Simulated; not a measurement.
# Monolayer TaSeS (1H type, a generated structure): simulated STM, part 2 of 2

The task: relax monolayer TaSeS (1H type, a generated structure) and compute the vacuum tail of its states by energy, as an STM tip samples it.

DFT PBE+D3(BJ), scalar-relativistic, plane waves, PAW.

### Step 5. Densities by energy window

The windows are in eV from the zero of bias; a denser mesh resolves them.

Input file input.yaml:

```yaml
crystal:
  lattice:
    - [3.3752581216, 0.0, 0.0]
    - [-1.6876290608, 2.9230592776, 0.0]
    - [0.0, 0.0, 23.2423540468]
  atoms:
    - { symbol: Ta, position: [0.0, 0.0, 0.5046238928] }
    - { symbol: S, position: [0.3333333333, 0.6666666667, 0.5697509822] }
    - { symbol: Se, position: [0.3333333333, 0.6666666667, 0.4302490178] }
basis:
  ecutwfc: 420
  fft_grid_basis: typed
kpoints:
  mp_grid: { grid: [36, 36, 1] }
hamiltonian:
  xc: pbe
  dispersion: d3bj
scf:
  occupations: { method: gaussian, width: 0.05 }
output:
  forces: true
  eigenvalues: true
  band_densities:
    - { e_range: [-2.0, -1.0] }
    - { e_range: [-1.0, -0.5] }
    - { e_range: [-0.5, -0.25] }
    - { e_range: [-0.25, 0.0] }
    - { e_range: [0.0, 0.25] }
    - { e_range: [0.25, 0.5] }
    - { e_range: [0.5, 1.0] }
    - { e_range: [1.0, 1.5] }
  band_residual_tolerance: 1.0e-05
  write_potential: true
  elf: true
  write_density: true
  volumetric_format: npy
efield:
  axis: 3
  dipole_correction: true
  ramp_width: 0.04
checkpoint:
  read: start.run
  write: ck
  compress: false
  write_wavefunctions: false
  write_every: 100000
```

Run with:

```bash
$ dft run input.yaml --threads 1 --pin off --max-ram 2211MiB --backend cpu --events-out ev --progress --plain --runs-dir out
```

What it wrote:

```text
Warning: RAYON_NUM_THREADS=1 ignored (pool sized by the plan → 1); use --threads N
Engine: dft, x86_64-unknown-linux-gnu
Pseudopotentials: kind: paw
Pseudopotential: Ta, paw, valence charge 13, recommended cutoff 420 eV (normal), Ta.paw
Pseudopotential: S, paw, valence charge 6, recommended cutoff 420 eV (normal), S.paw
Pseudopotential: Se, paw, valence charge 16, recommended cutoff 420 eV (normal), Se.paw
Functional definition: PBE
  parameter kappa = 0.804
  parameter beta = 0.06672455060314922
  exchange = pbe_x(kappa = kappa, mu = beta*pi^2/3)
  correlation = pbe_c(beta = beta)
Crystal: 3 atoms, lattice volume = 229.311 Å³
Basis set: ecut = 420 eV, 4529 PW (Γ), exchange–correlation on 48×48×320 points (8 copies of the dense FFT grid, shifted against one another)
Bands: 22, of which v1, the nominal top of the filled ones, is band 18 counted from 1 (17 counted from 0)
Symmetry: 6 space group operations
Space group: P3m1 (ITA 156), of the structure as read, at distance tolerance 6.1e-5 Å
k-points: 127 of 1296 (time reversal used)
Non-local potential: Ta, projectors of the file, l = 0: 3, l = 1: 2, l = 2: 2, l = 3: 1
Non-local potential: S, projectors of the file, l = 0: 2, l = 1: 2, l = 2: 2
Non-local potential: Se, projectors of the file, l = 0: 2, l = 1: 2, l = 2: 3, l = 3: 1
PAW form: soft (Blöchl's): semilocal exchange-correlation on the pseudo side does not see the compensation charge
PAW one-centre angular grid: Ta, 590 points (default); XC on 64 Gauss nodes
PAW one-centre angular grid: S, 110 points (default); XC on 64 Gauss nodes
PAW one-centre angular grid: Se, 590 points (default); XC on 64 Gauss nodes
Initial density: read from a saved state, or passed on in memory by an earlier SCF of this step, an earlier step, the calling program or the single point that the run made first
Initial wavefunctions: pseudopotential atomic-orbital guess
Functional: x = pbe(κ = 0.804, μ = 0.2195149727645171), c = pbe(β = 0.06672455060314922)
iter 1 solved again at ethr=9.92e-7 eV; its pass at ethr=3.10e-3 eV (dr2=3.47e-4 eV) is discarded
SCF iter   1: F=—  HF=-16307.104369 eV  |F-HF|=—  |Δ(HF+E_count)|=         —  Δρ=1.88e-4  dr2=1.45e-4  ethr=9.92e-7  p=-0.014 e·Å  D=-1.11e-2 V/Å  ΔV_dip=0.26 eV  dr2_dipole=3.24e-7  V_vac-E_F(+/−)=5.70/5.44 eV  ⟨swp⟩=4.2  Hψ=24490  notcnv=0
efield: sawtooth ramp at fractional position 0.9800 (handed on by an earlier solve), width 0.0400; the density the first Hamiltonian is built on has a dipole p = -0.014 e·Å; the dipole correction subtracts the counter field D = -1.11e-2 V/Å, which shifts the + side's vacuum level by +0.26 eV against the − side's; the planar-averaged density in the ramp window peaks in size at 7.0e-6 e/Å³
preconditioner: auto → LDOS  [metal: Δε(μ)=0.009 eV  Ē_g=8.510 eV  σ=0.050 eV  W_gap=0.10  n_scr=14 (ndim 8)  ℏωp=10.1 eV  f_vac=0.706  D(μ)=2.71/eV (n_scr^D=10)  β→1.0]
SCF iter   2: F=—  HF=-16307.104335 eV  |F-HF|=—  |Δ(HF+E_count)|=   3.41e-5  Δρ=7.04e-5  dr2=1.69e-5  ethr=4.14e-7  p=-0.014 e·Å  D=-1.09e-2 V/Å  ΔV_dip=0.25 eV  dr2_dipole=1.65e-6  V_vac-E_F(+/−)=5.71/5.46 eV  ⟨swp⟩=2.0  Hψ=3613  notcnv=0
SCF iter   3: F=—  HF=-16307.104267 eV  |F-HF|=—  |Δ(HF+E_count)|=   6.80e-5  Δρ=3.21e-5  dr2=7.16e-6  ethr=4.83e-8  p=-0.014 e·Å  D=-1.12e-2 V/Å  ΔV_dip=0.26 eV  dr2_dipole=2.94e-7  V_vac-E_F(+/−)=5.71/5.45 eV  ⟨swp⟩=2.1  Hψ=3950  notcnv=0
SCF iter   4: F=—  HF=-16307.104267 eV  |F-HF|=—  |Δ(HF+E_count)|=   6.14e-7  Δρ=1.33e-5  dr2=9.93e-7  ethr=2.04e-8  p=-0.014 e·Å  D=-1.11e-2 V/Å  ΔV_dip=0.26 eV  dr2_dipole=1.25e-9  V_vac-E_F(+/−)=5.71/5.45 eV  ⟨swp⟩=2.0  Hψ=3371  notcnv=0
SCF iter   5: F=-16307.104268 eV  HF=-16307.104268 eV  |F-HF|=2.11e-8  |Δ(HF+E_count)|=   2.79e-7  Δρ=3.80e-6  dr2=8.16e-8  ethr=2.86e-10  p=-0.014 e·Å  D=-1.12e-2 V/Å  ΔV_dip=0.26 eV  dr2_dipole=8.42e-10  V_vac-E_F(+/−)=5.71/5.45 eV  ⟨swp⟩=15.4  Hψ=25922  notcnv=0
SCF 1 converged in 5 iterations: F = -16307.104268 eV  dr2 = 8.16e-8
WARN: The input density's exchange-correlation potential varies sharply where the density is thin. Do not read a vacuum level from v_tot or v_xc, or from such a field of the output density. On a cell that repeats whose density bears no net charge and no dipole along the vacuum's axis use v_es (v_loc + v_h of the components); under efield.dipole_correction with no amplitude use v_es + v_field, which holds any external_charges[].barrier, or the levels of the report's work_function block, which leave it out; under a non-zero efield.amplitude the vacuum is tilted and has no level; on a cell that repeats and bears such a dipole with no correction it is tilted too, and efield.dipole_correction with no amplitude gives each side of its ramp a level where efield: is served; in a cell that repeats whose density bears a net charge (total_charge, or a fill off its count) it is curved and has none; of a slab under crystal.periodic whose density bears no net charge use v_es, which has a level on each side, short of where the two are joined; of another it falls or rises all the way out and has none; of a slab beside external_charges read slab_vacuum_level instead, which it has where they leave it neutral. The grid or the basis barely resolves most such structure, and the values can differ between equally converged runs; as a rule a tighter scf.convergence.dr2_threshold does not remove it. Where the density itself ripples (under the LDA too) a higher basis.ecutwfc lessens it. The files hold the spikes' plane waves up to the density's cutoff. Files: v_tot and the like, and their columns of v_z.tsv (output.write_potential); v_xc and the like, and their columns of v_comp_z.tsv (output.write_potential_components); where files of the output density stand in their place, no point of their own thin density is over the threshold below, and this is of outcome.potential() and, of a run that writes arrays (npy), the arrays of these names. Measured: with its Gaussian average of σ = 0.25 Å subtracted twice, the exchange-correlation potential is over 0.1 eV at 121 of the grid points where the equally averaged density (valence and model cores) is under 1e-3 e/Å³, and 0.128 eV at the most among them, at an averaged density of 6.2e-9 e/Å³. See output.write_potential in the manual, Limitations
SCF converged after 5 iterations
Free energy (F): -16307.104268 eV
Harris-Foulkes:  -16307.104268 eV  (|F-HF|=2.11e-8)
Internal energy: -16307.100878 eV  (E = F + TS)
E sigma→0 (E₀):  -16307.102573 eV
Entropy (-TS):   -0.003389 eV (-1.130 meV/atom)
Fermi energy:    -1.249573 eV
Dipole field:    D = -0.011114 V/Å  (p = -0.014084 e·Å, saw-weighted, corrected)
Work function:   Φ+ = 5.7109 eV   Φ− = 5.4526 eV
Levels:          The Fermi level and band energies are counted from a zero that moves with the ramp; work functions are not
--- Per-component energies (eV) ---
  E_band       = -944.653883
  E_kinetic    = 592.125560
  E_local      = -31340.392964  (includes V_loc(G=0)·N_el)
  E_nonlocal   = -553.161439
  E_hartree    = 15323.141491
  E_xc         = -420.404974
  E_vxc        = -390.456436  (∫ρ·V_xc dr)
  E_paw        = -10908.109166  (= ΣΔE_a)
  E_vpaw       = 101.090321  (= ΣTr[D̂ρ^β])
  E_aug_tail   = -0.000441  (compensation charges beyond the density's cutoff)
  E_efield     = 0.000078  (sawtooth field / dipole correction)
  E_vefield    = -0.164489  (∫n·V_field dr)
  E_ewald      = 11000.606254
  E_disp       = -0.905278  (pairwise vdW)
  E_smearing   = -0.003389  (= −TS)
  E_closure    = 0.000000  (closes the sum)
  Σ components = -16307.104268   (vs F -16307.104268, Δ=0.00e0)
--- Forces (eV/Å), atoms counted from 1 ---
  atom   1  Ta    -0.00000000     0.00000000     0.00146812
  atom   2  S     -0.00000000     0.00000000    -0.01280943
  atom   3  Se    -0.00000000     0.00000000     0.01131793
  max |Σ_I F_I| component: 2.34e-5 eV/Å
--- Band table (eV; the first three rows and the last of 127) ---
  k-point 0: bands = ["-69.2558", "-48.3074", "-48.3074", "-48.2771", "-48.2771", "-48.2648", "-35.7733", "-35.6696", "-35.6696", "-15.3569", "-13.9942", "-6.8276", "-3.6665", "-3.6665", "-2.9618", "-2.0982", "-2.0982", "-0.3751", "2.0219", "2.0219", "2.1274", "2.1274"]
  k-point 1: bands = ["-69.2557", "-48.3074", "-48.3073", "-48.2771", "-48.2771", "-48.2648", "-35.7729", "-35.6716", "-35.6700", "-15.3464", "-13.9902", "-6.8143", "-3.7062", "-3.6604", "-2.9719", "-2.1139", "-2.1095", "-0.3833", "2.0010", "2.0443", "2.0934", "2.1190"]
  k-point 2: bands = ["-69.2554", "-48.3074", "-48.3073", "-48.2772", "-48.2771", "-48.2648", "-35.7718", "-35.6777", "-35.6714", "-15.3149", "-13.9782", "-6.7744", "-3.8173", "-3.6430", "-3.0098", "-2.1585", "-2.1401", "-0.4096", "1.9250", "2.0316", "2.0780", "2.1261"]
  k-point 126: bands = ["-69.2430", "-48.3057", "-48.3053", "-48.2781", "-48.2778", "-48.2631", "-35.8674", "-35.8354", "-35.7141", "-13.4587", "-13.2204", "-6.1154", "-5.9279", "-5.1176", "-4.6976", "-4.0499", "-3.0372", "-0.6084", "1.0426", "2.7017", "3.1999", "4.3791"]
--- Band densities, each state counted as filled ---
  window                                       electrons  max residual (eV)  cut levels
  e_range: [-2, -1]                             3.101852             3.4e-9           0
  e_range: [-1, -0.5]                           0.378086             3.1e-9           0
  e_range: [-0.5, -0.25]                        0.273148             3.4e-9           0
  e_range: [-0.25, 0]                           0.722222             5.5e-9           0
  e_range: [0, 0.25]                            0.490741             3.1e-6           0
  e_range: [0.25, 0.5]                          0.268519             3.0e-6           0
  e_range: [0.5, 1]                             0.245370             3.3e-6           0
  e_range: [1, 1.5]                             0.000000                  -           0
```

Run time: 34 s. Hardware: 1 thread of Intel Xeon 6975P-C (Granite Rapids), shared host; peak memory 0.9 GiB.

This gives work function 5.71 eV (top face), 5.45 eV (bottom face); dipole along +c -0.014 e·Å per cell.

band_densities.tsv:

```
# window	n_electrons	max_residual_ev	n_cut_levels
# fermi_ev = -1.249573
# range_zeros_ev = -1.249573
# range_zeros_ev: from where a range's energies are measured, in spin up and in spin down where the run solves two channels
e_range_-2_-1	3.101852	3.402e-9	0
e_range_-1_-0.5	0.378086	3.120e-9	0
e_range_-0.5_-0.25	0.273148	3.405e-9	0
e_range_-0.25_0	0.722222	5.461e-9	0
e_range_0_0.25	0.490741	3.069e-6	0
e_range_0.25_0.5	0.268519	3.036e-6	0
e_range_0.5_1	0.245370	3.344e-6	0
e_range_1_1.5	0.000000	-	0
```

### Step 6. Simulated images

Tersoff–Hamann simulation (s-wave tip); biases are sample biases.

Images at several biases, each described by its contrast.

| bias | height (Å) | bright/dark | brightest over |
| --- | --- | --- | --- |
| −1.00 V | 3.5 | 3.1 | top S atoms |
| −0.50 V | 3.5 | 5.5 | top S atoms |
| −0.25 V | 3.5 | 5.2 | top S atoms |
| +0.25 V | 3.5 | 2.6 | top S atoms |
| +0.50 V | 3.5 | 2 | top S atoms |
| +1.00 V | 3.5 | 1.5 | top S atoms |

The slab has states at the Fermi level, though not all of them need reach the top face. Its work function (top face) is 5.71 eV.

Constant-current image at a set point of 5.7 × 10⁻⁷ e/Å³, bias −0.25 V (filled states), over one surface cell. Columns run along a, rows up along b; exposed atoms at S (0.33, 0.67), Ta (1.00, 1.00).

Values in pm, 16 rows by 16 columns:
```
 3.04  8.69 16.67 24.43 30.92 35.84 39.11 40.73 40.73 39.11 35.84 30.92 24.43 16.67  8.69  3.04
10.14 16.67 24.15 30.92 36.37 40.30 42.65 43.43 42.65 40.30 36.37 30.92 24.15 16.67 10.14  7.36
18.11 24.43 30.92 36.56 40.93 43.86 45.34 45.34 43.86 40.93 36.56 30.92 24.43 18.11 13.91 13.91
25.25 30.92 36.37 40.93 44.28 46.32 47.00 46.32 44.28 40.93 36.37 30.92 25.25 20.63 18.79 20.63
30.95 35.84 40.30 43.86 46.32 47.55 47.55 46.32 43.86 40.30 35.84 30.95 26.50 23.72 23.72 26.50
35.04 39.11 42.65 45.34 47.00 47.55 47.00 45.34 42.65 39.11 35.04 31.04 27.98 26.82 27.98 31.04
37.48 40.73 43.43 45.34 46.32 46.32 45.34 43.43 40.73 37.48 34.10 31.19 29.47 29.47 31.19 34.10
38.30 40.73 42.65 43.86 44.28 43.86 42.65 40.73 38.30 35.64 33.17 31.39 30.74 31.39 33.17 35.64
37.48 39.11 40.30 40.93 40.93 40.30 39.11 37.48 35.64 33.84 32.39 31.58 31.58 32.39 33.84 35.64
35.04 35.84 36.37 36.56 36.37 35.84 35.04 34.10 33.17 32.39 31.87 31.69 31.87 32.39 33.17 34.10
30.95 30.92 30.92 30.92 30.92 30.95 31.04 31.19 31.39 31.58 31.69 31.69 31.58 31.39 31.19 31.04
25.25 24.43 24.15 24.43 25.25 26.50 27.98 29.47 30.74 31.58 31.87 31.58 30.74 29.47 27.98 26.50
18.11 16.67 16.67 18.11 20.63 23.72 26.82 29.47 31.39 32.39 32.39 31.39 29.47 26.82 23.72 20.63
10.14  8.69 10.14 13.91 18.79 23.72 27.98 31.19 33.17 33.84 33.17 31.19 27.98 23.72 18.79 13.91
 3.04  3.04  7.36 13.91 20.63 26.50 31.04 34.10 35.64 35.64 34.10 31.04 26.50 20.63 13.91  7.36
 0.00  3.04 10.14 18.11 25.25 30.95 35.04 37.48 38.30 37.48 35.04 30.95 25.25 18.11 10.14  3.04
```

The brightest spots lie over the top S atoms; the darkest points are over the Ta atoms about 1.5 Å below the slab's top atoms. The corrugation is 48 pm at a mean tip height of 4.0 Å.

Constant-current image at a set point of 6.4 × 10⁻⁷ e/Å³, bias +0.25 V (empty states), over one surface cell. Columns run along a, rows up along b; exposed atoms at S (0.33, 0.67), Ta (1.00, 1.00).

Ten even steps from ' ' (0.00 pm) to '@' (25.52 pm):
```
  ..::==++**##%%%%##**++==::..  
..::==++**##%%%%%%##**++==::....
::==++##%%%%@@@@%%%%##++==::::::
==++**%%@@@@@@@@@@%%**++==------
++**##%%@@@@@@@@%%##**++========
**##%%@@@@@@@@@@%%##**++======++
##%%%%@@@@@@@@%%%%##**++++++++**
##%%%%%%@@%%%%%%##****++++++****
######%%%%######****++++++++****
******##**********++++++++++****
++++++++++++++++++++++++++++++++
==============++++++++++++++====
::::::::--====++++++++++++====--
......::--====++******++====--::
    ..::--==++********++==--::..
    ..::==++**######**++==::..  
```

The brightest spots lie over the top S atoms; the darkest points are over the Ta atoms about 1.5 Å below the slab's top atoms. The corrugation is 26 pm at a mean tip height of 4.0 Å.

### Step 7. Decay, spin and depth

Decay of the current with height.

Near 4 Å the plane average falls as exp(−2.89 z/Å), a factor of 18 per ångström, which gives an apparent barrier of 8.0 eV (0.952 eV Å² times the slope squared). The vacuum level lies 5.71 eV above zero bias.

Shares of each window's states by atomic plane (%), top plane first:

| window (eV) | states | 1 S | 2 Ta | 3 Se |
| --- | --- | --- | --- | --- |
| -2 to -1 | 3.10 | 27 | 24 | 49 |
| -1 to -0.5 | 0.38 | 23 | 25 | 53 |
| -0.5 to -0.25 | 0.27 | 29 | 56 | 16 |
| -0.25 to +0 | 0.72 | 26 | 57 | 16 |
| +0 to +0.25 | 0.49 | 25 | 59 | 16 |
| +0.25 to +0.5 | 0.27 | 25 | 59 | 16 |
| +0.5 to +1 | 0.25 | 33 | 49 | 18 |

### Step 8. What came out

This closing draws on all 2 parts.

```
                            quantity         value
             work function, top face       5.71 eV
         gap of the slab on its mesh  none (metal)
corrugation at −0.25 V, tip 4.0 Å up         48 pm
corrugation at +0.25 V, tip 4.0 Å up         26 pm
```

What this shows: At −0.25 V the brightest spots lie over the top S atoms; the darkest points are over the Ta atoms about 1.5 Å below the slab's top atoms. At +0.25 V the brightest spots lie over the top S atoms; the darkest points are over the Ta atoms about 1.5 Å below the slab's top atoms. The model has an s-wave tip and no tip-sample forces.
